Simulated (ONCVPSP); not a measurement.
# An ONCV potential for N, from input to tests

Aim: build the potential from the settings below, then test how well it stands in for the atom: other configurations, scattering, ghost states and the plane-wave cutoff that it needs.

Method: ONCVPSP 4.0.1.1 (patched build), PBE, scalar-relativistic.

## 1. The atom and the settings

Typed settings, in words:

| Item | Value |
| --- | --- |
| element | nitrogen (N, Z = 7) |
| type | optimised norm-conserving Vanderbilt (ONCV) |
| frozen core | [He] |
| valence charge | 5 |
| reference configuration | 2s2 2p3 |
| partial waves | 2s: rc 0.95 bohr, ncon 4, nbas 7, qcut 6.4 1/bohr, 2 projectors, debl 3.5 Ha; 2p: rc 1.55 bohr, ncon 4, nbas 9, qcut 8.4 1/bohr, 2 projectors, debl 2.6 Ha |
| local potential | polynomial inside 0.65 bohr (lpopt 5, dvloc0 0 Ha) |
| core correction | Teter function, fcfact 1.75, rcfact 1.75 |

An earlier all-electron run gives the scale for the radii.

All-electron outer shells of the reference configuration (PBE, scalar-relativistic, ld1.x):

```tsv
shell	level (eV)	outermost node (bohr)	outermost maximum (bohr)
1s	-384.72	–	0.15
2s	-18.58	0.32	1.02
2p	-7.09	–	0.98
```

## 2. Generation

Contents of N.dat:

```
# ATOM AND REFERENCE CONFIGURATION
# atsym  z   nc   nv     iexc    psfile
  N 7.00    1    2        4      upf
#
#   n    l    f
    1    0    2.00
    2    0    2.00
    2    1    3.00
#
# PSEUDOPOTENTIAL AND OPTIMIZATION
# lmax
    1
#
#   l,   rc,      ep,       ncon, nbas, qcut
    0    0.95    0.00    4    7    6.40
    1    1.55    0.00    4    9    8.40
#
# LOCAL POTENTIAL
# lloc, lpopt,  rc(5),   dvloc0
    4    5    0.65    0.00
#
# VANDERBILT-KLEINMAN-BYLANDER PROJECTORs
# l, nproj, debl
    0    2    3.50
    1    2    2.60
#
# MODEL CORE CHARGE
# icmod, fcfact, rcfact
    3    1.75    1.75
#
# LOG DERIVATIVE ANALYSIS
# epsh1, epsh2, depsh
   -2.00    5.00    0.02
#
# OUTPUT GRID
# rlmax, drl
    6.00    0.01
#
# TEST CONFIGURATIONS
# ncnf
    4
# nvcnf
#   n    l    f
    2
    2    0    2.00
    2    1    2.00
#
    2
    2    0    2.00
    2    1    1.00
#
    2
    2    0    2.00
    2    1    0.00
#
    2
    2    0    1.00
    2    1    0.00
#
```

Command:

```sh
$ oncvpsp.x < N.dat > N.out
```

The output, N.out (without the consistency checks and plot data):

```text
ONCVPSP  (Optimized Norm-Conservinng Vanderbilt PSeudopotential)
scalar-relativistic version 4.0.1.1, modified

#   n    l    f        energy (Ha)
    1    0    2.00    -1.4138222E+01
    2    0    2.00    -6.8290674E-01
    2    1    3.00    -2.6054783E-01

Reference configufation results
  iterations    23
  all-electron total energy (Ha)   -5.44530351D+01

Begin loop to  construct optimized pseudo wave functions
and semi-local pseudopoentials for all angular momenta

   Wellstate for l =  0  n =  4
     eigenvalue =   2.8171
     asymptotic potential =   3.3171
     half-point radius =  2.8147

Calculating optimized projector #   1

 for l=   0

    Fraction of norm inside rc  0.290395
    Optimizing pswf for qcut=   6.39 a_B^-1,  ecut=  20.43 Ha
    Residual kinetic energy error=  5.40D-03 Ha

    Energy error per electron        Cutoff
         Ha          eV             Ha
         0.01000     0.27211       17.51
         0.00100     0.02721       55.64
         0.00010     0.00272      123.28
         0.00001     0.00027      144.63

Calculating optimized projector #   2

 for l=   0

    Fraction of norm inside rc  0.067935
    Optimizing pswf for qcut=   6.39 a_B^-1,  ecut=  20.43 Ha
    Residual kinetic energy error=  4.84D-03 Ha

    Energy error per electron        Cutoff
         Ha          eV             Ha
         0.01000     0.27211       17.08
         0.00100     0.02721       29.73
         0.00010     0.00272      110.89
         0.00001     0.00027      193.11

   Wellstate for l =  1  n =  4
     eigenvalue =   2.3395
     asymptotic potential =   2.8395
     half-point radius =  3.2440

Calculating optimized projector #   1

 for l=   1

    Fraction of norm inside rc  0.622526
    Optimizing pswf for qcut=   8.39 a_B^-1,  ecut=  35.23 Ha
    Residual kinetic energy error=  2.46D-06 Ha

    Energy error per electron        Cutoff
         Ha          eV             Ha
         0.01000     0.27211       18.31
         0.00100     0.02721       24.31
         0.00010     0.00272       28.86
         0.00001     0.00027       33.03

Calculating optimized projector #   2

 for l=   1

    Fraction of norm inside rc  0.128517
    Optimizing pswf for qcut=   8.39 a_B^-1,  ecut=  35.23 Ha
    Residual kinetic energy error=  2.93D-05 Ha

    Energy error per electron        Cutoff
         Ha          eV             Ha
         0.01000     0.27211       21.00
         0.00100     0.02721       27.51
         0.00010     0.00272       32.75
         0.00001     0.00027       49.32

Construct Vanderbilt / Kleinmman-Bylander projectors

B matrix Hermiticity error, ll=   0
   1   2   -1.7344E-04

  Orthonormal projector coefficients  1.2360E+01  2.9931E+00

B matrix Hermiticity error, ll=   1
   1   2   -8.7597E-05

  Orthonormal projector coefficients -1.8190E+00 -1.1639E+00

Model core correction analysis
  based on d2Exc/dn_idn_j

d2excae - all-electron derivatives

   -5.195951D-02   -4.408260D-02
   -4.408555D-02   -4.150166D-02

d2excps - pseudofunction derivatives with no core correction

   -5.088262D-02   -4.606888D-02
   -4.607050D-02   -4.372454D-02

rms 2nd derivative error    1.869905E-03

rmatch, rhocmatch    0.4608    5.4550

Teter function model core charge with specified parameters

d2excps - pseudofunction derivatives with core correction

   -4.961969D-02   -4.460281D-02
   -4.460478D-02   -4.194654D-02

rms 2nd derivative error    1.246286E-03

Pseudoatom total energy   -9.650298

Diagnostic tests using Vanderbilt-Kleinman-Bylander pseudopotentials
  1 or more projectors used as specified by nproj input data

   l    rcore       rmatch      e in        delta e   norm test  slope test

   0   0.9502639   0.9791160  -0.6829067  -0.0000100   1.0000384   0.9999243
   0   0.9502639   0.9791160   2.8170933   0.0000179   1.0002342   1.0002342

   1   1.5519534   1.5990740  -0.2605478  -0.0000022   1.0000227   1.0000323
   1   1.5519534   1.5990740   2.3394522   0.0000304   1.0000893   1.0000893

 Testing for bound ghosts
   n   l    E NL Schr. Eq   E Basis Diag.   E Cutoff

   1   0       -0.682917       -0.628415    206.42

   2   1       -0.260550       -0.254414    163.76

 Testing for highly-localized positive-energy ghosts
       l    <radius>/rc     E Basis Diag.   E Cutoff

Test configuration 0

   n   l     f        eae           eps        diff
   1   0  2.0000  -14.13822183
   2   0  2.0000   -0.68290674   -0.68291678   -1.00D-05
   2   1  3.0000   -0.26054783   -0.26055004   -2.21D-06

    Total energies and differences
      AE_ref= -5.44530351D+01  AE_tst= -5.44530351D+01  dif=  0.00D+00
      PS_ref= -9.65029785D+00  PS_tst= -9.65029785D+00  dif=  1.07D-14
      PSP excitation error= -1.07D-14

Test configuration 1

   n   l     f        eae           eps        diff
   1   0  2.0000  -14.76144207
   2   0  2.0000   -1.19296401   -1.19269818    2.66D-04
   2   1  2.0000   -0.76027961   -0.75846184    1.82D-03

    Total energies and differences
      AE_ref= -5.44530351D+01  AE_tst= -5.39535657D+01  dif=  4.99D-01
      PS_ref= -9.65029785D+00  PS_tst= -9.15143802D+00  dif=  4.99D-01
      PSP excitation error=  6.10D-04

Test configuration 2

   n   l     f        eae           eps        diff
   1   0  2.0000  -15.57681778
   2   0  2.0000   -1.80659260   -1.80338352    3.21D-03
   2   1  1.0000   -1.37852229   -1.36924658    9.28D-03

    Total energies and differences
      AE_ref= -5.44530351D+01  AE_tst= -5.28932188D+01  dif=  1.56D+00
      PS_ref= -9.65029785D+00  PS_tst= -8.09592182D+00  dif=  1.55D+00
      PSP excitation error=  5.44D-03

Test configuration 3

   n   l     f        eae           eps        diff
   1   0  2.0000  -16.56788995
   2   0  2.0000   -2.50354763   -2.49050642    1.30D-02

    Total energies and differences
      AE_ref= -5.44530351D+01  AE_tst= -5.11629894D+01  dif=  3.29D+00
      PS_ref= -9.65029785D+00  PS_tst= -6.38346896D+00  dif=  3.27D+00
      PSP excitation error=  2.32D-02

Test configuration 4

psatom: WARNING lschvkbb convergence error n,l,iter=   2   1   4
ea(ii),et,emin,emax -2.846268E-01 -3.130895E-01 -3.130895E-01 -3.130895E-01
run_config: WARNING for fully non-local PS atom, stg. 1
 WARNING no output for configuration 5
```

It took 3.1 s on 1 thread of Neoverse-N1, shared host.

All-electron and pseudo partial waves u(r) = r·R(r), from the program's wave files:

| r (bohr) | 2p AE | 2p PS |
| --- | --- | --- |
| 0.078 | 0.0477 | 0.0198 |
| 0.155 | 0.1469 | 0.0757 |
| 0.232 | 0.2614 | 0.1614 |
| 0.310 | 0.3743 | 0.2687 |
| 0.388 | 0.4751 | 0.3853 |
| 0.465 | 0.5595 | 0.4984 |
| 0.542 | 0.6286 | 0.6003 |
| 0.620 | 0.6841 | 0.6852 |
| 0.698 | 0.7254 | 0.7481 |
| 0.775 | 0.7538 | 0.7884 |
| 0.852 | 0.7714 | 0.8093 |
| 0.930 | 0.7797 | 0.8143 |
| 1.008 | 0.7803 | 0.8075 |
| 1.085 | 0.7745 | 0.7933 |
| 1.162 | 0.7637 | 0.7749 |
| 1.240 | 0.7487 | 0.7541 |
| 1.318 | 0.7306 | 0.7326 |
| 1.395 | 0.7105 | 0.7109 |
| 1.472 | 0.6887 | 0.6887 |
| 1.550 | 0.6655 | 0.6655 |
| 1.628 | 0.6415 | 0.6415 |
| 1.705 | 0.6174 | 0.6174 |
| 1.782 | 0.5932 | 0.5932 |
| 1.860 | 0.5688 | 0.5688 |
| 1.938 | 0.5446 | 0.5446 |
| 2.015 | 0.5212 | 0.5212 |

Densities times 4π (e/bohr³); a dash where the program caps the true core:

```csv
r (bohr),pseudo valence,true core,model core
0.078,1.317,–,9.267
0.232,2.88,–,7.333
0.388,4.695,13.84,4.512
0.542,5.73,1.963,2.131
0.698,5.711,0.284,0.72
0.852,4.752,0.04328,0.1614
1.008,3.503,0.0066,0.01775
1.162,2.467,0.001052,0.0002536
1.318,1.704,0.0001664,0.0001922
1.472,1.179,2.731e-05,6.971e-05
1.628,0.8095,4.402e-06,3.994e-07
1.782,0.5581,7e-07,8.968e-06
1.938,0.3834,1e-07,1.246e-06
```

## 3. The configuration tests of the same run

1 test gave no usable energy difference (2s1 2p0).

Energies count from the reference configuration 2s2 2p3; the error is all-electron less pseudo.

| valence configuration | charge | ΔE all-electron (eV) | error AE − PS (meV) |
| --- | --- | --- | --- |
| 2s2 2p2 | +1 | 13.591 | +17 |
| 2s2 2p1 | +2 | 42.445 | +148 |
| 2s2 2p0 | +3 | 89.526 | +631 |

## 4. Logarithmic derivatives

Taken from the files of the generation run. The phase is arctan(r·R′/R) of the radial function R, unwrapped, with energies in Ha. A pole is an energy at which the radial function vanishes at the test radius. The pseudo phase is shifted by a multiple of π to meet the all-electron one at the reference energy. Levels narrower than the energy grid can be missing from the poles. The last column is the largest difference on the grid between −0.5 and +0.5 Ha.

```tsv
channel	radius (bohr)	reference (Ha)	poles AE	poles PS	window around the reference with phases within 0.05 rad (Ha)	largest difference near zero (rad)
s	0.96	-0.68	none	none	the whole range	0.000
p	1.57	-0.26	0.62	0.62	the whole range	0.000
```

Phases (rad) along the scan:

| E (Ha) | s AE | s PS | p AE | p PS |
| --- | --- | --- | --- | --- |
| -1.98 | -0.049 | -0.050 | 1.013 | 1.013 |
| -1.62 | -0.251 | -0.251 | 0.880 | 0.880 |
| -1.26 | -0.446 | -0.446 | 0.634 | 0.634 |
| -0.90 | -0.622 | -0.622 | 0.131 | 0.131 |
| -0.54 | -0.773 | -0.773 | -0.623 | -0.623 |
| -0.18 | -0.899 | -0.899 | -1.131 | -1.131 |
| 0.18 | -1.003 | -1.003 | -1.389 | -1.389 |
| 0.54 | -1.088 | -1.088 | -1.543 | -1.543 |
| 0.90 | -1.159 | -1.159 | -1.657 | -1.657 |
| 1.26 | -1.219 | -1.219 | -1.762 | -1.762 |
| 1.62 | -1.270 | -1.270 | -1.881 | -1.881 |
| 1.98 | -1.313 | -1.313 | -2.045 | -2.045 |
| 2.34 | -1.351 | -1.351 | -2.319 | -2.319 |
| 2.70 | -1.385 | -1.385 | -2.830 | -2.830 |
| 3.06 | -1.414 | -1.414 | -3.521 | -3.520 |
| 3.42 | -1.441 | -1.441 | -3.989 | -3.989 |
| 3.78 | -1.465 | -1.465 | -4.233 | -4.232 |
| 4.14 | -1.488 | -1.488 | -4.370 | -4.370 |
| 4.50 | -1.508 | -1.508 | -4.458 | -4.458 |
| 4.86 | -1.528 | -1.528 | -4.520 | -4.519 |

## 5. Convergence and ghost test

From the same output: the cutoffs (Ha) at which the residual kinetic energy of the hardest occupied pseudo-wave falls to 1 and 0.1 mHa per electron are 56 Ha and 123 Ha.

The program's own ghost test: no bound ghost flagged; no localised positive-energy state flagged.

Cutoff (Ha) at which the first wave of each channel reaches a given error (Ha per electron):

```csv
error,s,p
1.0e-02,17.5,18.3
3.2e-03,23.7,21.4
1.0e-03,55.6,24.3
3.2e-04,107.5,26.8
1.0e-04,123.3,28.9
3.2e-05,134.9,30.8
1.0e-05,144.6,33.0
```

## 6. Outcome

```
                                                quantity                                    value
  cutoffs for 1 and 0.1 mHa per electron, occupied waves                         56 Ha and 123 Ha
                                            bound ghosts                               none found
                                          GHOST(+) flags                       none at low energy
                            largest test error (AE − PS)  +631 meV, for 2s2 2p0 (1 test unsolved)
largest phase difference near zero energy, channels read                                0.000 rad
 rms error of d²Exc/dn², without and with the model core                        1.87 and 1.25 mHa
```

**Reading.** The worst unpolarised test, 2s2 2p0, is off by 631 meV on 89.5 eV; by total energies transferability rates as poor. That test lies far up in energy; among those under 40 eV, nearer to bonding, the largest error is 17 meV. Of the tests 1 gave no usable energy difference, which is a warning in itself. The potential is hard: the looser tolerance needs 56 Ha. At the looser tolerance the 2s wave is the slowest; 2p needs 24 Ha. The program's ghost test flags no bound state. Near zero energy the phases of the channels with partial waves agree within 0.001 rad. These are tests on the free atom; a crystal test is still owed.
